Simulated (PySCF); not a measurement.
# C₆H₄F₃P: runs on many settings, part 2 of 2

PySCF 2.14.0. Atoms count from 0. The steps go on from the part before.

### 4 Nuclear shieldings: PBE0/pcSseg-1

The job: settings as JSON, then the geometry in Å.

```
{"job": {"kind": "nmr", "xc": "PBE0", "basis": "pcSseg-1", "pop": true, "scf": {"aux": "def2-universal-jkfit"}}, "charge": 0, "multiplicity": 1}
C     -1.499175     2.844997    -0.000427
C     -1.288689     1.821040     0.592584
P     -1.026444     0.394951     1.601900
C      0.510561    -0.125781     0.921313
C      1.597353    -0.515938     0.575100
C      2.877962    -0.975374     0.102214
C     -2.066140    -0.738299     0.479239
F     -1.749763    -0.672129    -0.821441
F     -3.372765    -0.444698     0.575841
F     -1.927240    -2.023307     0.845412
H     -1.674650     3.719549    -0.556599
H      2.861577    -2.059787    -0.003002
H      3.100030    -0.528421    -0.866306
H      3.656705    -0.697275     0.812030
```

With the program's defaults for keys left out, this is: GIAO PBE0/pcSseg-1 NMR shielding, non-relativistic, gas phase.

Output:

```text
final grid: 135480 points
cycle   1  E = -870.8608182595  dE =  1.638e+00  |g| = 9.712e-01  |ddm| = 4.186e+00
cycle   2  E = -870.6548363503  dE =  2.060e-01  |g| = 1.492e+00  |ddm| = 1.918e+00
cycle   3  E = -871.0328061254  dE = -3.780e-01  |g| = 1.527e-01  |ddm| = 1.263e+00
cycle   4  E = -871.0338622135  dE = -1.056e-03  |g| = 1.387e-01  |ddm| = 2.351e-01
cycle   5  E = -871.0384784687  dE = -4.616e-03  |g| = 2.494e-02  |ddm| = 1.247e-01
cycle   6  E = -871.0386196692  dE = -1.412e-04  |g| = 5.097e-03  |ddm| = 2.891e-02
cycle   7  E = -871.0386261937  dE = -6.524e-06  |g| = 1.225e-03  |ddm| = 7.553e-03
cycle   8  E = -871.0386264091  dE = -2.154e-07  |g| = 6.375e-04  |ddm| = 1.474e-03
cycle   9  E = -871.0386264994  dE = -9.031e-08  |g| = 1.776e-04  |ddm| = 6.314e-04
cycle  10  E = -871.0386265055  dE = -6.088e-09  |g| = 8.325e-05  |ddm| = 1.861e-04
cycle  11  E = -871.0386265066  dE = -1.085e-09  |g| = 3.787e-05  |ddm| = 9.724e-05
cycle  12  E = -871.0386265068  dE = -2.397e-10  |g| = 3.751e-06  |ddm| = 3.038e-05
converged SCF energy = -871.0386265068

GIAO shielding tensors (ppm)
atom      isotropic    diamagn.    paramagn.     s11        s22        s33       span
  0 C       83.637     261.495    -177.858      4.632     14.843    231.437    226.805
  1 C      107.118     269.306    -162.188     10.672     14.823    295.861    285.189
  2 P      397.774     960.742    -562.968    309.181    431.752    452.388    143.207
  3 C      113.658     270.689    -157.031     31.520     32.681    276.772    245.252
  4 C       71.829     272.711    -200.882    -21.294     -8.738    245.518    266.811
  5 C      180.788     254.561     -73.773    172.269    172.398    197.697     25.428
  6 C       46.647     243.671    -197.024     38.785     47.262     53.893     15.108
  7 F      231.507     477.873    -246.366    159.618    208.750    326.153    166.535
  8 F      238.377     468.762    -230.385    157.376    232.762    324.994    167.618
  9 F      237.906     472.301    -234.395    157.031    231.322    325.366    168.335
 10 H       29.189      34.623      -5.434     24.399     24.607     38.561     14.162
 11 H       29.454      29.206       0.248     24.394     27.903     36.064     11.670
 12 H       29.426      31.791      -2.365     24.210     27.957     36.109     11.899
 13 H       29.511      26.612       2.899     24.375     27.587     36.571     12.196
```

It took 85 s on 1 thread, shared host.

The references, computed at this level on geometries of the same kind, shield at (ppm): 1H TMS 31.72, 13C TMS 186.9, 19F CFCl3 170.9, 31P H3PO4 318.4. Their shielding less the atom's gives the shift. The references are single molecules in the gas phase, so shifts against H2O, NH3, PH3, H3PO4 or CFCl3 are not on the usual liquid scales and can be off by tens of ppm. Atoms listed in one row are averaged.

```
        atoms                              environment  σ (ppm)  δ (ppm)  δ scaled to CDCl3
           C6                               CF3 carbon     46.6    140.3              135.0
           C4                            alkyne carbon     71.8    115.1              110.4
           C0                   terminal alkyne carbon     83.6    103.3               98.9
           C1                            alkyne carbon    107.1     79.8               76.0
           C3                            alkyne carbon    113.7     73.3               69.6
           C5                propargylic methyl carbon    180.8      6.1                4.1
          H10     hydrogen on a terminal alkyne carbon    29.19     2.53               2.49
H11, H12, H13  hydrogen on a propargylic methyl carbon    29.46     2.25               2.23
           P2                 phosphorus bonded to 3 C    397.8    -79.4                  –
   F7, F8, F9                  fluorine of a CF3 group    235.9    -65.0                  –
```

The scaled column applies a straight-line fit of computed shieldings to shifts measured in CDCl3, and one for carbons that bear F (root-mean-square error 0.16 ppm for H, 1.9 ppm for C).

Charges from the same density, by scheme (e):

```
     atoms  Mulliken    IAO  Hirshfeld  ESP fit
        C0     -0.32  -0.17      -0.07    -0.45
        C1     -0.08  -0.28      -0.12     0.13
        P2      0.80   0.64       0.21     0.03
        C3     -0.29  -0.34      -0.15    -0.17
        C4     -0.31   0.03      -0.01     0.12
        C5     -0.17  -0.44      -0.09    -0.54
        C6      0.61   0.64       0.21     0.37
F7, F8, F9     -0.26  -0.27      -0.10    -0.14
```

Mayer bond orders: C0–C1 2.65, C1–P2 0.84, P2–C3 0.87, C3–C4 2.79, C4–C5 1.20, P2–C6 0.87, C6–F7 0.98, C6–F8 0.98, C6–F9 0.97.

### 5 Shielding tensors: WP04/pcSseg-0

The job, as its differences from that of step 4:

```diff
@@ -1,2 +1,2 @@
-{"job": {"kind": "nmr", "xc": "PBE0", "basis": "pcSseg-1", "pop": true, "scf": {"aux": "def2-universal-jkfit"}}, "charge": 0, "multiplicity": 1}
+{"job": {"kind": "nmr", "xc": "WP04", "basis": "pcSseg-0", "pop": true, "grid": 4}, "charge": 0, "multiplicity": 1}
 C     -1.499175     2.844997    -0.000427
```

Level: GIAO WP04/pcSseg-0 NMR shielding, non-relativistic, gas phase.

Output:

```text
coarse grid: 13880 points
cycle   1  E = -884.0591885161  dE =  1.544e+00  |g| = 1.256e+00  |ddm| = 4.827e+00
cycle   2  E = -883.4943032103  dE =  5.649e-01  |g| = 2.200e+00  |ddm| = 3.020e+00
cycle   3  E = -884.3454616276  dE = -8.512e-01  |g| = 2.433e-01  |ddm| = 1.977e+00
cycle   4  E = -884.3481538946  dE = -2.692e-03  |g| = 2.256e-01  |ddm| = 4.416e-01
cycle   5  E = -884.3604154736  dE = -1.226e-02  |g| = 4.650e-02  |ddm| = 2.279e-01
cycle   6  E = -884.3609437782  dE = -5.283e-04  |g| = 8.910e-03  |ddm| = 6.072e-02
cycle   7  E = -884.3609660829  dE = -2.230e-05  |g| = 1.169e-03  |ddm| = 1.663e-02
cycle   8  E = -884.3609662038  dE = -1.209e-07  |g| = 8.137e-04  |ddm| = 1.967e-03
final grid: 350064 points
cycle   9  E = -884.2810557930  dE = -2.535e-05  |g| = 4.499e-03  |ddm| = 2.721e-02
cycle  10  E = -884.2810506510  dE =  5.142e-06  |g| = 6.412e-03  |ddm| = 1.067e-02
cycle  11  E = -884.2810591806  dE = -8.530e-06  |g| = 2.267e-03  |ddm| = 7.628e-03
cycle  12  E = -884.2810604549  dE = -1.274e-06  |g| = 3.161e-04  |ddm| = 2.206e-03
cycle  13  E = -884.2810604712  dE = -1.633e-08  |g| = 1.604e-04  |ddm| = 3.961e-04
cycle  14  E = -884.2810604759  dE = -4.652e-09  |g| = 7.865e-05  |ddm| = 2.178e-04
cycle  15  E = -884.2810604774  dE = -1.524e-09  |g| = 2.188e-05  |ddm| = 9.012e-05
cycle  16  E = -884.2810604775  dE = -8.572e-11  |g| = 1.418e-06  |ddm| = 2.088e-05
converged SCF energy = -884.2810604775

GIAO shielding tensors (ppm)
atom      isotropic    diamagn.    paramagn.     s11        s22        s33       span
  0 C       86.390     273.524    -187.134      7.422     16.066    235.682    228.261
  1 C      109.643     287.970    -178.327     15.822     18.793    294.314    278.493
  2 P      379.507     956.053    -576.546    269.417    430.427    438.678    169.261
  3 C      112.495     292.524    -180.029     30.240     32.497    274.749    244.509
  4 C       75.977     287.642    -211.665    -15.874     -5.445    249.250    265.124
  5 C      176.618     245.272     -68.654    167.918    168.022    193.913     25.996
  6 C       21.261     248.225    -226.964     13.136     21.375     29.273     16.137
  7 F      223.085     483.666    -260.581    139.284    211.432    318.538    179.253
  8 F      235.748     474.327    -238.579    149.105    237.450    320.690    171.585
  9 F      235.952     478.183    -242.230    149.486    236.921    321.450    171.964
 10 H       30.969      31.832      -0.863     26.809     26.960     39.140     12.331
 11 H       31.226      27.971       3.255     26.542     30.011     37.124     10.582
 12 H       31.207      29.517       1.690     26.454     29.968     37.198     10.744
 13 H       31.244      26.659       4.585     26.485     29.612     37.634     11.148
```

Wall time 78 s (1 thread, shared host).

This run: δ C6 163.9, C4 109.2, C0 98.8, C1 75.6, H10 2.50, H11 2.25 ppm (means over like atoms).

### 6 Shielding tensors: PBE0/LANL2DZ

The job, as its differences from that of step 5:

```diff
@@ -1,2 +1,2 @@
-{"job": {"kind": "nmr", "xc": "WP04", "basis": "pcSseg-0", "pop": true, "grid": 4}, "charge": 0, "multiplicity": 1}
+{"job": {"kind": "nmr", "xc": "PBE0", "basis": "LANL2DZ", "pop": true, "scf": {"aux": "sto-3g", "max_cycle": 81}}, "charge": 0, "multiplicity": 1}
 C     -1.499175     2.844997    -0.000427
```

Level: GIAO PBE0/LANL2DZ NMR shielding, non-relativistic, gas phase.

Output:

```text
final grid: 135480 points
cycle   1  E = -541.2386230300  dE = -3.195e-02  |g| = 1.002e+00  |ddm| = 5.221e+00
cycle   2  E = -541.0380772845  dE =  2.005e-01  |g| = 1.423e+00  |ddm| = 3.660e+00
cycle   3  E = -541.5503067087  dE = -5.122e-01  |g| = 3.393e-01  |ddm| = 1.942e+00
cycle   4  E = -541.5749680101  dE = -2.466e-02  |g| = 1.461e-01  |ddm| = 4.416e-01
cycle   5  E = -541.5802998392  dE = -5.332e-03  |g| = 3.662e-02  |ddm| = 1.740e-01
cycle   6  E = -541.5806805041  dE = -3.807e-04  |g| = 7.106e-03  |ddm| = 5.499e-02
cycle   7  E = -541.5806865376  dE = -6.033e-06  |g| = 5.673e-03  |ddm| = 1.181e-02
cycle   8  E = -541.5806949135  dE = -8.376e-06  |g| = 7.815e-04  |ddm| = 5.727e-03
cycle   9  E = -541.5806950787  dE = -1.653e-07  |g| = 2.677e-04  |ddm| = 1.217e-03
cycle  10  E = -541.5806950954  dE = -1.668e-08  |g| = 6.049e-05  |ddm| = 3.049e-04
cycle  11  E = -541.5806950975  dE = -2.106e-09  |g| = 1.695e-05  |ddm| = 1.378e-04
cycle  12  E = -541.5806950978  dE = -2.464e-10  |g| = 9.029e-06  |ddm| = 5.405e-05
converged SCF energy = -541.5806950978

GIAO shielding tensors (ppm)
atom      isotropic    diamagn.    paramagn.     s11        s22        s33       span
  0 C      141.594     271.223    -129.630     84.123     90.786    249.873    165.749
  1 C      167.933     260.652     -92.719    104.156    105.250    294.391    190.236
  2 P          nan         nan         nan        nan        nan        nan        nan
  3 C      150.125     257.354    -107.228     87.107     89.234    274.036    186.929
  4 C      132.638     263.523    -130.885     61.786     70.152    265.976    204.190
  5 C      175.726     243.029     -67.303    174.776    175.057    177.345      2.569
  6 C       84.469     252.306    -167.837     79.299     83.056     91.053     11.754
  7 F      245.103     468.214    -223.111    172.660    226.160    336.489    163.829
  8 F      253.846     466.991    -213.145    172.995    247.813    340.730    167.735
  9 F      253.228     468.228    -215.000    172.444    246.008    341.232    168.788
 10 H       34.525      37.400      -2.875     29.564     29.714     44.297     14.733
 11 H       35.928      34.245       1.683     31.581     34.585     41.617     10.036
 12 H       35.856      34.671       1.185     31.479     34.513     41.575     10.095
 13 H       35.883      33.681       2.202     31.592     34.111     41.945     10.353
```

Run time: 29 s. Hardware: 1 thread, shared host.

It converged, yet the result is unsound: the shieldings of some atoms came out as not-a-number; the fitting basis sto-3g is not made for Coulomb and exchange fitting here; the basis LANL2DZ leaves the core to a potential or lacks core functions, which properties at the nuclei need.

### 7 Comparing the runs: NMR shifts

Shifts (ppm) of some atoms, chosen among heavy atoms and hydrogens apart, means over like atoms, with basis size and wall time:

```
          run     C6     C4     C0    C1   H10   H11     P2  functions  time
PBE0/pcSseg-1  140.3  115.1  103.3  79.8  2.53  2.25  -79.4        197  85 s
WP04/pcSseg-0  163.9  109.2   98.8  75.6  2.50  2.25  221.7        102  78 s
```

### 8 Outcome

What follows sums up all 2 parts.

| quantity | value |
| --- | --- |
| largest coupling of the table (B97-2/3-21G) | 1J(C,F) C6–F7, -316.6 Hz |
| lowest singlet (PW91/6-31G*) | 4.75 eV (261 nm), f = 0.024 |
| lowest triplet | 4.12 eV |
| 13C shifts against TMS (PBE0/pcSseg-1) | 140.3, 115.1, 103.3, 79.8, 73.3, 6.1 ppm |
| 1H shifts against TMS (PBE0/pcSseg-1, means over atoms taken as alike) | 2.53, 2.25 ppm |
| 31P shifts against H3PO4 (PBE0/pcSseg-1) | -79.4 ppm |
| 19F shifts against CFCl3 (PBE0/pcSseg-1, means over atoms taken as alike) | -65.0 ppm |
| range of the shift of P2 | -79.4 to 221.7 ppm |
| property runs in this session | 5, of which 0 failed and 1 gave unsound results |

**Reading.** Single values in the summary come from the first run of each kind that ended normally (B97-2/3-21G; PW91/6-31G*; PBE0/pcSseg-1), which need not be the best level. In the run at B97-2/3-21G, the largest coupling of the table is C6–F7 (mean over like pairs), -316.6 Hz, of which the Fermi-contact term gives -296.5 Hz. Density functionals describe couplings to fluorine poorly, F–F couplings above all, so those rows are rough. The first singlet state (HOMO→LUMO 0.91) lies at 4.75 eV and is weak. The lowest triplet lies 0.63 eV below the lowest singlet. At PBE0/pcSseg-1: The widest tensor belongs to C1: span 285 ppm, with a paramagnetic part of -162 ppm. In ppm, P2 moves most: its shift spreads over 301.1 ppm, from -79.4 (PBE0/pcSseg-1) to 221.7 (WP04/pcSseg-0). Most of that comes from the computed reference, not from the atom's own shielding. Couplings from bases without tight functions are rough.
